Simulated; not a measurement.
# YScO2: from a guess to a relaxed structure, part 3 of 3

The task: take a trial cell of YScO2 to zero force and stress.

DFT PBE, scalar-relativistic, plane waves, PAW. Earlier steps stand in the parts before.

## (5) Relaxation on the finer mesh

The end of the coarse run is made exact in the group found at a tolerance of 0.06 Å and reduced to its primitive cell. The moments had died out, so spin is switched off.

input.yaml

```yaml
crystal:
  lattice:
    - [3.6686279414, 0.0, 0.0]
    - [-1.8343139707, 3.1771249943, 0.0]
    - [0.0, 0.0, 5.7912106698]
  atoms:
    - { symbol: "Y", position: [0.0, 0.0, 0.6062402645] }
    - { symbol: Sc, position: [0.0, 0.0, 0.178555938] }
    - { symbol: O, position: [0.3333333333, 0.6666666667, 0.3833987838] }
    - { symbol: O, position: [0.6666666667, 0.3333333333, 0.3833987838] }
basis:
  ecutwfc: 420
kpoints:
  mp_grid: { grid: [12, 12, 8] }
hamiltonian:
  xc: pbe
scf:
  occupations: { method: gaussian, width: 0.1 }
output:
  forces: true
  stress: true
  eigenvalues: true
relax:
  adjacent_minimum: "off"
  f_tol: 0.01
  max_steps: 80
  cell: { stress_tol: 0.05 }
```

Run with:

```console
$ dft run input.yaml --threads 1 --pin off --max-ram 2560MiB --backend cpu --events-out ev --progress --plain --runs-dir out
```

The log of the run:

```text
Warning: RAYON_NUM_THREADS=1 ignored (pool sized by the plan → 1); use --threads N
[... 10 set-up lines as earlier in the session ...]
Crystal: 4 atoms, lattice volume = 67.501 Å³
Basis set: ecut = 420 eV, 1303 PW (Γ), exchange–correlation on 50×50×80 points (8 copies of the dense FFT grid, shifted against one another)
Bands: 21, of which v1, the nominal top of the filled ones, is band 17 counted from 1 (16 counted from 0)
[... 2 set-up lines as earlier in the session ...]
k-points: 95 of 1152 (time reversal used)
[... 7 set-up lines as earlier in the session ...]
Initial density: superposition of atomic densities (neutral atoms: chi_scale 0, normalization atom), corrected by the library's trained network
[... 2 set-up lines as earlier in the session ...]
SCF iter   1: F=—  HF=-7119.839268 eV  |F-HF|=—  |Δ(HF+E_count)|=         —  Δρ=2.26e-2  dr2=4.80e-1  ethr=1.77e-3  ⟨swp⟩=4.1  Hψ=8643  notcnv=0
preconditioner: auto → Kerker (q_TF=auto, 2.434 Å⁻¹)  [metal: Δε(μ)=0.003 eV  Ē_g=7.979 eV  σ=0.100 eV  W_gap=0.02  n_scr=22 (ndim 8)  ℏωp=19.1 eV  f_vac=0.000  D(μ)=4.14/eV (n_scr^D=36)]
SCF iter   2: F=—  HF=-7119.792623 eV  |F-HF|=—  |Δ(HF+E_count)|=   4.66e-2  Δρ=8.64e-3  dr2=9.26e-2  ethr=1.41e-3  ⟨swp⟩=2.0  Hψ=3029  notcnv=0  defer=6
SCF iter   3: F=—  HF=-7119.779558 eV  |F-HF|=—  |Δ(HF+E_count)|=   1.31e-2  Δρ=1.84e-3  dr2=4.96e-3  ethr=2.72e-4  ⟨swp⟩=2.0  Hψ=2497  notcnv=0  defer=6
SCF iter   4: F=—  HF=-7119.778751 eV  |F-HF|=—  |Δ(HF+E_count)|=   8.08e-4  Δρ=5.37e-4  dr2=4.08e-4  ethr=1.46e-5  ⟨swp⟩=2.0  Hψ=2274  notcnv=0  defer=6
SCF iter   5: F=—  HF=-7119.778709 eV  |F-HF|=—  |Δ(HF+E_count)|=   4.17e-5  Δρ=1.59e-4  dr2=3.64e-5  ethr=1.20e-6  ⟨swp⟩=1.9  Hψ=2109  notcnv=0  defer=6
SCF iter   6: F=—  HF=-7119.778589 eV  |F-HF|=—  |Δ(HF+E_count)|=   1.21e-4  Δρ=4.86e-5  dr2=2.99e-6  ethr=1.07e-7  ⟨swp⟩=2.9  Hψ=3620  notcnv=0  defer=7
SCF iter   7: F=—  HF=-7119.778588 eV  |F-HF|=—  |Δ(HF+E_count)|=   1.94e-7  Δρ=1.12e-5  dr2=1.60e-7  ethr=8.80e-9  ⟨swp⟩=2.1  Hψ=2488  notcnv=0  defer=7
SCF iter   8: F=-7119.778588 eV  HF=-7119.778588 eV  |F-HF|=1.35e-9  |Δ(HF+E_count)|=  4.50e-10  Δρ=3.03e-6  dr2=1.06e-8  ethr=2.94e-10  ⟨swp⟩=5.2  Hψ=7086  notcnv=0
SCF 1 converged in 8 iterations: F = -7119.778588 eV  dr2 = 1.06e-8
relax step   1: F+E_penalty+E_count = -7119.77858848 eV  Δ(F+E_penalty+E_count) = +0.000e0 eV  max|allowed force component| = 7.337e-2 eV/Å  Δτ_max = 0.0000 Å  P = +0.151 GPa  Ω = 67.501 Å³  (8 SCF iters, dr2 threshold 1.00e-7 eV, accepted)
Crystal: 4 atoms, lattice volume = 67.151 Å³
Initial density: handed on by an earlier stage of this run
Initial wavefunctions: those handed on with the density
iter 1 solved again at ethr=3.20e-5 eV; its pass at ethr=3.10e-3 eV (dr2=1.09e-2 eV) is discarded
SCF iter   1: F=—  HF=-7119.779829 eV  |F-HF|=—  |Δ(HF+E_count)|=         —  Δρ=2.80e-3  dr2=1.11e-2  ethr=3.20e-5  ⟨swp⟩=1.2  Hψ=10049  notcnv=0
preconditioner: auto → Kerker (q_TF=auto, 2.436 Å⁻¹)  [metal: Δε(μ)=0.013 eV  Ē_g=8.120 eV  σ=0.100 eV  W_gap=0.07  n_scr=22 (ndim 8)  ℏωp=19.2 eV  f_vac=0.000  D(μ)=3.77/eV (n_scr^D=34)]
SCF iter   2: F=—  HF=-7119.778932 eV  |F-HF|=—  |Δ(HF+E_count)|=   8.98e-4  Δρ=9.27e-4  dr2=2.18e-3  ethr=3.20e-5  ⟨swp⟩=1.0  Hψ=1995  notcnv=0
SCF iter   3: F=—  HF=-7119.778642 eV  |F-HF|=—  |Δ(HF+E_count)|=   2.89e-4  Δρ=2.71e-4  dr2=2.39e-4  ethr=6.42e-6  ⟨swp⟩=1.2  Hψ=2023  notcnv=0
SCF iter   4: F=—  HF=-7119.778466 eV  |F-HF|=—  |Δ(HF+E_count)|=   1.76e-4  Δρ=7.21e-5  dr2=3.91e-6  ethr=7.03e-7  ⟨swp⟩=2.6  Hψ=2977  notcnv=0
SCF iter   5: F=—  HF=-7119.778465 eV  |F-HF|=—  |Δ(HF+E_count)|=   4.28e-7  Δρ=1.55e-5  dr2=3.43e-7  ethr=1.15e-8  ⟨swp⟩=2.4  Hψ=2665  notcnv=0
SCF iter   6: F=-7119.778465 eV  HF=-7119.778465 eV  |F-HF|=2.57e-9  |Δ(HF+E_count)|=   4.27e-8  Δρ=4.78e-6  dr2=2.00e-8  ethr=9.89e-10  ⟨swp⟩=5.2  Hψ=8005  notcnv=0
SCF 2 converged in 6 iterations: F = -7119.778465 eV  dr2 = 2.00e-8
relax step   2: F+E_penalty+E_count = -7119.77846514 eV  Δ(F+E_penalty+E_count) = +1.233e-4 eV  max|allowed force component| = 7.369e-2 eV/Å  Δτ_max = 0.0109 Å  P = +0.144 GPa  Ω = 67.151 Å³  energy of the carried Pulay correction = +7.442e-4 eV  (6 SCF iters, dr2 threshold 3.36e-7 eV, rejected (line search))
Crystal: 4 atoms, lattice volume = 67.429 Å³
iter 1 solved again at ethr=1.50e-5 eV; its pass at ethr=3.10e-3 eV (dr2=5.09e-3 eV) is discarded
SCF iter   1: F=—  HF=-7119.779680 eV  |F-HF|=—  |Δ(HF+E_count)|=         —  Δρ=1.93e-3  dr2=5.20e-3  ethr=1.50e-5  ⟨swp⟩=2.4  Hψ=11256  notcnv=0
preconditioner: auto → Kerker (q_TF=auto, 2.434 Å⁻¹)  [metal: Δε(μ)=0.009 eV  Ē_g=8.053 eV  σ=0.100 eV  W_gap=0.05  n_scr=22 (ndim 8)  ℏωp=19.0 eV  f_vac=0.000  D(μ)=3.70/eV (n_scr^D=34)]
SCF iter   2: F=—  HF=-7119.779222 eV  |F-HF|=—  |Δ(HF+E_count)|=   4.57e-4  Δρ=5.85e-4  dr2=9.38e-4  ethr=1.50e-5  ⟨swp⟩=1.0  Hψ=1999  notcnv=0
SCF iter   3: F=—  HF=-7119.779077 eV  |F-HF|=—  |Δ(HF+E_count)|=   1.45e-4  Δρ=2.15e-4  dr2=1.65e-4  ethr=2.76e-6  ⟨swp⟩=1.1  Hψ=2005  notcnv=0
SCF iter   4: F=—  HF=-7119.779043 eV  |F-HF|=—  |Δ(HF+E_count)|=   3.44e-5  Δρ=1.04e-4  dr2=6.42e-6  ethr=4.85e-7  ⟨swp⟩=2.0  Hψ=2278  notcnv=0
SCF iter   5: F=—  HF=-7119.778924 eV  |F-HF|=—  |Δ(HF+E_count)|=   1.18e-4  Δρ=1.73e-5  dr2=3.51e-7  ethr=1.89e-8  ⟨swp⟩=2.0  Hψ=2861  notcnv=0
SCF iter   6: F=—  HF=-7119.778924 eV  |F-HF|=—  |Δ(HF+E_count)|=   3.96e-7  Δρ=7.27e-6  dr2=3.39e-8  ethr=1.03e-9  ⟨swp⟩=2.8  Hψ=3353  notcnv=0
SCF iter   7: F=—  HF=-7119.778924 eV  |F-HF|=—  |Δ(HF+E_count)|=   3.11e-9  Δρ=1.22e-6  dr2=1.58e-9  ethr=9.97e-11  ⟨swp⟩=2.1  Hψ=2647  notcnv=0
SCF iter   8: F=—  HF=-7119.778924 eV  |F-HF|=—  |Δ(HF+E_count)|=  2.91e-11  Δρ=5.03e-7  dr2=1.70e-10  ethr=4.66e-12  ⟨swp⟩=2.6  Hψ=3213  notcnv=0
SCF iter   9: F=-7119.778924 eV  HF=-7119.778924 eV  |F-HF|=0.00e0  |Δ(HF+E_count)|=  9.09e-13  Δρ=7.55e-8  dr2=4.79e-12  ethr=1.00e-12  ⟨swp⟩=4.1  Hψ=6434  notcnv=0
SCF 3 converged in 9 iterations: F = -7119.778924 eV  dr2 = 4.79e-12
relax step   3: F+E_penalty+E_count = -7119.77892407 eV  Δ(F+E_penalty+E_count) = -3.356e-4 eV  max|allowed force component| = 2.523e-2 eV/Å  Δτ_max = 0.0031 Å  P = +0.109 GPa  Ω = 67.429 Å³  energy of the carried Pulay correction = +1.520e-4 eV  (9 SCF iters, accepted)
Crystal: 4 atoms, lattice volume = 67.443 Å³
iter 1 solved again at ethr=5.77e-8 eV; its pass at ethr=3.10e-3 eV (dr2=1.96e-5 eV) is discarded
SCF iter   1: F=—  HF=-7119.779041 eV  |F-HF|=—  |Δ(HF+E_count)|=         —  Δρ=1.04e-4  dr2=1.93e-5  ethr=5.77e-8  ⟨swp⟩=1.0  Hψ=9467  notcnv=0
preconditioner: auto → Kerker (q_TF=auto, 2.434 Å⁻¹)  [metal: Δε(μ)=0.004 eV  Ē_g=8.030 eV  σ=0.100 eV  W_gap=0.02  n_scr=22 (ndim 8)  ℏωp=19.0 eV  f_vac=0.000  D(μ)=3.67/eV (n_scr^D=34)]
SCF iter   2: F=—  HF=-7119.778921 eV  |F-HF|=—  |Δ(HF+E_count)|=   1.19e-4  Δρ=4.52e-5  dr2=5.87e-6  ethr=5.68e-8  ⟨swp⟩=1.4  Hψ=2042  notcnv=0
SCF iter   3: F=—  HF=-7119.778920 eV  |F-HF|=—  |Δ(HF+E_count)|=   1.08e-6  Δρ=1.14e-5  dr2=4.27e-7  ethr=1.73e-8  ⟨swp⟩=1.8  Hψ=2166  notcnv=0
iter 4 did not close the SCF: its close was put off for the readings that it lacked (scf_convergence_deferred on its scf_iter line)
SCF iter   4: F=-7119.778920 eV  HF=-7119.778920 eV  |F-HF|=9.21e-9  |Δ(HF+E_count)|=   8.75e-8  Δρ=3.88e-6  dr2=1.79e-8  ethr=1.26e-9  ⟨swp⟩=2.1  Hψ=2383  notcnv=0
iter 5 did not close the SCF: its close was put off for the readings that it lacked (scf_convergence_deferred on its scf_iter line)
SCF iter   5: F=-7119.778920 eV  HF=-7119.778920 eV  |F-HF|=3.25e-10  |Δ(HF+E_count)|=   1.04e-9  Δρ=1.07e-6  dr2=8.04e-10  ethr=5.25e-11  ⟨swp⟩=2.2  Hψ=2405  notcnv=0
SCF iter   6: F=-7119.778920 eV  HF=-7119.778920 eV  |F-HF|=3.18e-11  |Δ(HF+E_count)|=  1.00e-11  Δρ=3.17e-7  dr2=8.55e-11  ethr=2.37e-12  ⟨swp⟩=1.0  Hψ=5325  notcnv=0
SCF 4 converged in 6 iterations: F = -7119.778920 eV  dr2 = 8.55e-11
relax step   4: F+E_penalty+E_count = -7119.77891991 eV  Δ(F+E_penalty+E_count) = +4.159e-6 eV  max|allowed force component| = 1.400e-2 eV/Å  Δτ_max = 0.0004 Å  P = +0.072 GPa  Ω = 67.443 Å³  energy of the carried Pulay correction = +1.216e-4 eV  (6 SCF iters, dr2 threshold 1.23e-7 eV, accepted)
Crystal: 4 atoms, lattice volume = 67.492 Å³
iter 1 solved again at ethr=7.92e-8 eV; its pass at ethr=3.10e-3 eV (dr2=2.69e-5 eV) is discarded
SCF iter   1: F=—  HF=-7119.778965 eV  |F-HF|=—  |Δ(HF+E_count)|=         —  Δρ=1.30e-4  dr2=2.76e-5  ethr=7.92e-8  ⟨swp⟩=2.0  Hψ=11080  notcnv=0
preconditioner: auto → Kerker (q_TF=auto, 2.434 Å⁻¹)  [metal: Δε(μ)=0.003 eV  Ē_g=8.027 eV  σ=0.100 eV  W_gap=0.01  n_scr=22 (ndim 8)  ℏωp=19.0 eV  f_vac=0.000  D(μ)=3.66/eV (n_scr^D=34)]
SCF iter   2: F=—  HF=-7119.778844 eV  |F-HF|=—  |Δ(HF+E_count)|=   1.21e-4  Δρ=6.65e-5  dr2=9.23e-6  ethr=7.92e-8  ⟨swp⟩=1.4  Hψ=2047  notcnv=0
SCF iter   3: F=—  HF=-7119.778842 eV  |F-HF|=—  |Δ(HF+E_count)|=   2.06e-6  Δρ=1.54e-5  dr2=6.00e-7  ethr=2.72e-8  ⟨swp⟩=1.8  Hψ=2131  notcnv=0
iter 4 did not close the SCF: its close was put off for the readings that it lacked (scf_convergence_deferred on its scf_iter line)
SCF iter   4: F=-7119.778842 eV  HF=-7119.778842 eV  |F-HF|=1.42e-8  |Δ(HF+E_count)|=   1.33e-7  Δρ=6.23e-6  dr2=3.57e-8  ethr=1.77e-9  ⟨swp⟩=1.8  Hψ=2113  notcnv=0
iter 5 did not close the SCF: its close was put off for the readings that it lacked (scf_convergence_deferred on its scf_iter line)
SCF iter   5: F=-7119.778842 eV  HF=-7119.778842 eV  |F-HF|=6.31e-10  |Δ(HF+E_count)|=   1.51e-9  Δρ=1.42e-6  dr2=1.59e-9  ethr=1.05e-10  ⟨swp⟩=3.0  Hψ=3461  notcnv=0
SCF iter   6: F=-7119.778842 eV  HF=-7119.778842 eV  |F-HF|=2.00e-11  |Δ(HF+E_count)|=  2.82e-11  Δρ=4.25e-7  dr2=9.71e-11  ethr=4.68e-12  ⟨swp⟩=1.2  Hψ=5587  notcnv=0
SCF 5 converged in 6 iterations: F = -7119.778842 eV  dr2 = 9.71e-11
relax step   5: F+E_penalty+E_count = -7119.77884161 eV  Δ(F+E_penalty+E_count) = +7.830e-5 eV  max|allowed force component| = 7.908e-4 eV/Å  Δτ_max = 0.0002 Å  P = -0.000 GPa  Ω = 67.492 Å³  energy of the carried Pulay correction = +1.822e-5 eV  (6 SCF iters, dr2 threshold 6.65e-8 eV, accepted)
Initial wavefunctions: pseudopotential atomic-orbital guess (no wavefunctions were taken with the density)
iter 1 solved again at ethr=8.35e-8 eV; its pass at ethr=3.10e-3 eV (dr2=2.84e-5 eV) is discarded
SCF iter   1: F=—  HF=-7119.778932 eV  |F-HF|=—  |Δ(HF+E_count)|=         —  Δρ=7.13e-6  dr2=2.34e-8  ethr=8.35e-8  ⟨swp⟩=3.5  Hψ=13697  notcnv=0
preconditioner: auto → Kerker (q_TF=auto, 2.434 Å⁻¹)  [metal: Δε(μ)=0.004 eV  Ē_g=8.027 eV  σ=0.100 eV  W_gap=0.02  n_scr=22 (ndim 8)  ℏωp=19.0 eV  f_vac=0.000  D(μ)=3.66/eV (n_scr^D=34)]
SCF iter   2: F=—  HF=-7119.778816 eV  |F-HF|=—  |Δ(HF+E_count)|=   1.17e-4  Δρ=4.44e-6  dr2=8.84e-9  ethr=6.88e-11  ⟨swp⟩=2.9  Hψ=3930  notcnv=0
SCF iter   3: F=—  HF=-7119.778816 eV  |F-HF|=—  |Δ(HF+E_count)|=  6.96e-10  Δρ=2.82e-6  dr2=3.01e-9  ethr=2.60e-11  ⟨swp⟩=1.0  Hψ=1995  notcnv=0
iter 4 did not close the SCF: its close was put off for the readings that it lacked (scf_convergence_deferred on its scf_iter line)
SCF iter   4: F=-7119.778816 eV  HF=-7119.778816 eV  |F-HF|=3.37e-11  |Δ(HF+E_count)|=   1.32e-9  Δρ=3.01e-7  dr2=1.63e-11  ethr=8.84e-12  ⟨swp⟩=2.0  Hψ=2601  notcnv=0
iter 5 did not close the SCF: its close was put off for the readings that it lacked (scf_convergence_deferred on its scf_iter line)
SCF iter   5: F=-7119.778816 eV  HF=-7119.778816 eV  |F-HF|=1.82e-12  |Δ(HF+E_count)|=  4.09e-11  Δρ=6.50e-8  dr2=2.35e-12  ethr=1.00e-12  ⟨swp⟩=1.0  Hψ=1995  notcnv=0
iter 6 did not close the SCF: its close was put off for the readings that it lacked (scf_convergence_deferred on its scf_iter line)
SCF iter   6: F=-7119.778816 eV  HF=-7119.778816 eV  |F-HF|=0.00e0  |Δ(HF+E_count)|=  1.82e-12  Δρ=2.06e-8  dr2=2.64e-13  ethr=1.00e-12  ⟨swp⟩=1.0  Hψ=1995  notcnv=0
iter 7 did not close the SCF: its close was put off for the readings that it lacked (scf_convergence_deferred on its scf_iter line)
SCF iter   7: F=-7119.778816 eV  HF=-7119.778816 eV  |F-HF|=9.09e-13  |Δ(HF+E_count)|=  2.73e-12  Δρ=8.59e-9  dr2=3.74e-14  ethr=1.00e-12  ⟨swp⟩=1.0  Hψ=1995  notcnv=0
SCF iter   8: F=-7119.778816 eV  HF=-7119.778816 eV  |F-HF|=3.64e-12  |Δ(HF+E_count)|=  3.64e-12  Δρ=2.98e-9  dr2=5.07e-15  ethr=1.00e-12  ⟨swp⟩=1.0  Hψ=4370  notcnv=0
SCF 6 converged in 8 iterations: F = -7119.778816 eV  dr2 = 5.07e-15
relax step   6: F+E_penalty+E_count = -7119.77881600 eV  Δ(F+E_penalty+E_count) = +2.561e-5 eV  max|allowed force component| = 7.841e-4 eV/Å  Δτ_max = 0.0000 Å  P = -0.001 GPa  Ω = 67.492 Å³  stress off target by 8.55e-3 GPa  SCF on the basis re-selected at this cell (its energy is not comparable with the rows above)  (8 SCF iters)
basis re-selected at this cell: Δ(F+E_penalty+E_count) = +2.561e-5 eV, ΔP = -0.000 GPa vs the last step (what re-selecting the basis moved, of the pressure what is left beyond the Pulay correction that the steps carried, after the strain that the cell walked since its last selection, with what the two solves' SCF thresholds leave and, on support functions, any second-order correction that the steps lacked; it is no measure of the basis error at this ecutwfc). This SCF's stress stands 8.55e-3 GPa from its target on what of the cell is left free (relax.cell.stress_tol is 5.00e-2 GPa) and its largest allowed force component is 7.84e-4 eV/Å (relax.f_tol is 1.00e-2 eV/Å): within both
SCF converged after 8 iterations
Free energy (F): -7119.778816 eV
Harris-Foulkes:  -7119.778816 eV  (|F-HF|=3.64e-12)
Internal energy: -7119.760505 eV  (E = F + TS)
E sigma→0 (E₀):  -7119.769661 eV
Entropy (-TS):   -0.018311 eV (-4.578 meV/atom)
Fermi energy:    9.628660 eV
--- Per-component energies (eV) ---
  E_band       = -282.655823
  E_kinetic    = 917.187630
  E_local      = -2775.862369  (includes V_loc(G=0)·N_el)
  E_nonlocal   = 228.552179
  E_hartree    = 1052.517573
  E_xc         = -426.668299
  E_vxc        = -518.560916  (∫ρ·V_xc dr)
  E_paw        = -4095.549759  (= ΣΔE_a)
  E_vpaw       = -239.012219  (= ΣTr[D̂ρ^β])
  E_aug_tail   = 0.004726  (compensation charges beyond the density's cutoff)
  E_ewald      = -2019.942185
  E_smearing   = -0.018311  (= −TS)
  E_closure    = 0.000000  (closes the sum)
  Σ components = -7119.778816   (vs F -7119.778816, Δ=0.00e0)
--- Forces (eV/Å), atoms counted from 1 ---
  atom   1  Y     -0.00000000     0.00000000    -0.00078389
  atom   2  Sc     0.00000000    -0.00000000     0.00020954
  atom   3  O      0.00000000    -0.00000000     0.00028755
  atom   4  O     -0.00000000     0.00000000     0.00028755
  max |Σ_I F_I| component: 7.58e-7 eV/Å
--- Stress (GPa, compression-positive) ---
       -0.005283      -0.000000      -0.000000
       -0.000000      -0.005283       0.000000
       -0.000000       0.000000       0.008545
  P = ⅓ Tr σ = -0.0007 GPa (-0.007 kbar)
--- Band table (eV; the first three rows and the last of 95) ---
  k-point 0: bands = ["-40.3440", "-33.0746", "-19.2268", "-18.8623", "-18.8623", "-13.3344", "-12.8668", "-12.8668", "-9.7445", "-6.2109", "3.7701", "3.9490", "3.9490", "7.2154", "7.2320", "7.2320", "7.7017", "9.4207", "11.7682", "11.7682", "12.6104"]
  k-point 1: bands = ["-40.3439", "-33.0748", "-19.2220", "-18.8622", "-18.8622", "-13.3453", "-12.8670", "-12.8670", "-9.7424", "-6.2109", "3.7326", "3.9500", "3.9500", "7.2420", "7.2420", "7.3615", "7.7003", "9.4975", "11.7343", "11.7343", "12.6124"]
  k-point 2: bands = ["-40.3439", "-33.0755", "-19.2105", "-18.8621", "-18.8621", "-13.3714", "-12.8675", "-12.8675", "-9.7373", "-6.2108", "3.6495", "3.9521", "3.9521", "7.2673", "7.2673", "7.6969", "7.7412", "9.6943", "11.6588", "11.6588", "12.6179"]
  k-point 94: bands = ["-40.3330", "-33.0344", "-19.1515", "-18.9503", "-18.9503", "-13.2679", "-13.2679", "-13.1520", "-8.2289", "-8.2289", "3.3583", "5.6438", "5.6438", "6.3560", "6.3560", "10.2324", "10.3664", "10.3664", "11.1287", "11.6947", "11.9745"]
--- Relaxed structure (5 steps of the walk, 4 accepted, 1 SCFs on fresh bases) ---
  F+E_penalty+E_count = -7119.77881600 eV   max|allowed force component| = 7.841e-4 eV/Å   (the final SCF, on the basis selected at the relaxed cell)
  cell:  # Å, volume = 67.4920 Å³
    - [3.669254632423441, -2.3192226481774195e-20, 9.688768971466784e-34]
    - [-1.8346273162117206, 3.1776677246324323, -1.5113623962994143e-33]
    - [2.1229630748229226e-33, -5.159028547419144e-33, 5.7884965582770915]
  atoms:
    - { symbol: Y, position: [3.284969854849766e-34, 2.910168275543579e-34, 0.6068961461135478] }
    - { symbol: Sc, position: [-1.0812962154567232e-34, -3.6568509955501493e-34, 0.17800961041495844] }
    - { symbol: O, position: [0.33333333333333337, 0.6666666666666669, 0.38334400678574687] }
    - { symbol: O, position: [0.6666666666666667, 0.33333333333333337, 0.38334400678574687] }
```

Run time: 48 s. Hardware: 1 thread of Intel Xeon 6975P-C (Granite Rapids), shared host; peak memory 0.52 GiB.

Step by step:

| step | E - E(step 1) (eV/cell) | largest force component (eV/Å) | pressure (GPa) | volume (Å³) |
| --- | --- | --- | --- | --- |
| 1 | 0.0000 | 0.0734 | 0.15 | 67.50 |
| 2 | 0.0001 | 0.0737 | 0.14 | 67.15 |
| 3 | -0.0003 | 0.0252 | 0.11 | 67.43 |
| 4 | -0.0003 | 0.0140 | 0.07 | 67.44 |
| 5 | -0.0003 | 0.0008 | 0.00 | 67.49 |
| 6 | -0.0002 | 0.0008 | 0.00 | 67.49 |

Step 1 is the start. Step 6 repeats the geometry before it on a plane-wave basis chosen anew for that cell, so its energy need not be comparable with the rows above. Step 2 was tried and not accepted.

|  | before | after | change |
| --- | --- | --- | --- |
| a (Å) | 3.669 | 3.669 | 0.0 % |
| b (Å) | 3.669 | 3.669 | 0.0 % |
| c (Å) | 5.791 | 5.788 | 0.0 % |
| volume (Å³/atom) | 16.88 | 16.87 | 0.0 % |
| shortest distance (Å) | 2.118 | 2.118 | 0.0 % |
| space group (0.01 Å) | P6mm | P6mm | same |

The run keeps the 12 symmetry operations of the start, so it could not have lowered the symmetry.

## (6) A further run, with the input changed

input.yaml

```yaml
crystal:
  lattice:
    - [3.6692546324, 0.0, 0.0]
    - [-1.8346273162, 3.1776677246, 0.0]
    - [0.0, 0.0, 5.7884965583]
  atoms:
    - { symbol: "Y", position: [0.0, 0.0, 0.6068961461] }
    - { symbol: Sc, position: [0.0, 0.0, 0.1780096104] }
    - { symbol: O, position: [0.3333333333, 0.6666666667, 0.3833440068] }
    - { symbol: O, position: [0.6666666667, 0.3333333333, 0.3833440068] }
basis:
  ecutwfc: 420
kpoints:
  mp_grid: { grid: [12, 12, 8] }
hamiltonian:
  xc: pbe
scf:
  occupations: { method: fixed }
  max_iter: 50
output:
  forces: true
  eigenvalues: true
  stress: true
```

Run with:

```console
$ dft run input.yaml --threads 1 --pin off --max-ram 2560MiB --backend cpu --events-out ev --progress --plain --runs-dir out
```

The log of the run, cut to the lines that bear on the results:

```text
Warning: RAYON_NUM_THREADS=1 ignored (pool sized by the plan → 1); use --threads N
[...]
[... 5 set-up lines as earlier in the session ...]
[...]
Crystal: 4 atoms, lattice volume = 67.492 Å³
Basis set: ecut = 420 eV, 1303 PW (Γ), exchange–correlation on 50×50×80 points (8 copies of the dense FFT grid, shifted against one another)
[...]
WARN: a fill by count may have filled part of one level: at k-index 92 the highest filled band, 10.107990 eV, and the lowest empty band, 10.107990 eV, stand 1.421e-14 eV apart, within the solve's uncertainty, 3.162e-4 eV. If they are one level, whatever splits it, however little, can move [...]
SCF converged after 8 iterations
Free energy (F): -7119.627353 eV
[...]
E sigma→0 (E₀):  -7119.627353 eV
Fermi energy:    10.341389 eV
[...]
--- Forces (eV/Å), atoms counted from 1 ---
  atom   1  Y     -0.00000000     0.00000000    -0.09920671
  atom   2  Sc     0.00000000    -0.00000000    -0.00065783
  atom   3  O     -0.00000000    -0.00000000     0.04994177
  atom   4  O     -0.00000000     0.00000000     0.04994177
[...]
--- Stress (GPa, compression-positive) ---
        0.129885       0.000000       0.000000
        0.000000       0.129885       0.000000
        0.000000       0.000000       0.540742
  P = ⅓ Tr σ = 0.2668 GPa (2.668 kbar)
--- Band table (eV; the first three rows and the last of 95) ---
[... band rows left out ...]
[...]
```

Wall time 8 s (1 thread of Intel Xeon 6975P-C (Granite Rapids), shared host); peak memory 0.48 GiB.

## (7) Can this result be trusted?

This run ends as converged, with warnings (band overlap at count, metallic iterate, unresolved pair at count). Its log warns: «a fill by count may have filled part of one level: at k-index 92 the highest filled band, 10.107990 eV, and the lowest empty band, 10.107990 eV ...»

The suspect setting: scf.occupations.method is fixed; scf.occupations.width is missing. What could go wrong: fixed occupations where they can't hold. It still converged here, which does not make the setting sound.

The way back: set scf.occupations.method to gaussian and scf.occupations.width to 0.1.

| run | ending | energy change | pressure (GPa) | gap (eV) | force (eV/Å) | cycles | time |
| --- | --- | --- | --- | --- | --- | --- | --- |
| step 5 | converged | 0 | 0.0 | 0.00 | 0.00 | - | 48 s |
| altered | converged | +35.6 meV/atom (σ→0) | 0.3 | 0.00 | 0.10 | 8 | 8 s |

Changing the smearing moves the energy by +35.6 meV/atom (σ→0 values), and the largest force goes from 0.00 to 0.10 eV/Å.

## (8) Outcome

The summary covers parts 1 to 3. Changes of volume or cell count from the first structure of part 1.

| quantity | value |
| --- | --- |
| symmetry at the end (tolerance 0.05 Å) | space group P6mm (No. 183) |
| conventional cell | a = 3.669 Å, b = 3.669 Å, c = 5.788 Å, α = 90.00°, β = 90.00°, γ = 120.00° |
| volume | 16.87 Å³/atom |
| energy over the elements (uncorrected; H, N, O, F and Cl as molecules) | -1.34 eV/atom |
| gap on the mesh | none (metal) |

What this shows: The space group P6mm (No. 183) is kept, and the volume per atom shrinks by 5.0 % from the first guess. It lies below the elements, which doesn't yet make it stable: competing phases were not computed in this session. No finished test with a distortion of lower symmetry is shown, so the end may be a saddle point. Other magnetic orders were not searched.
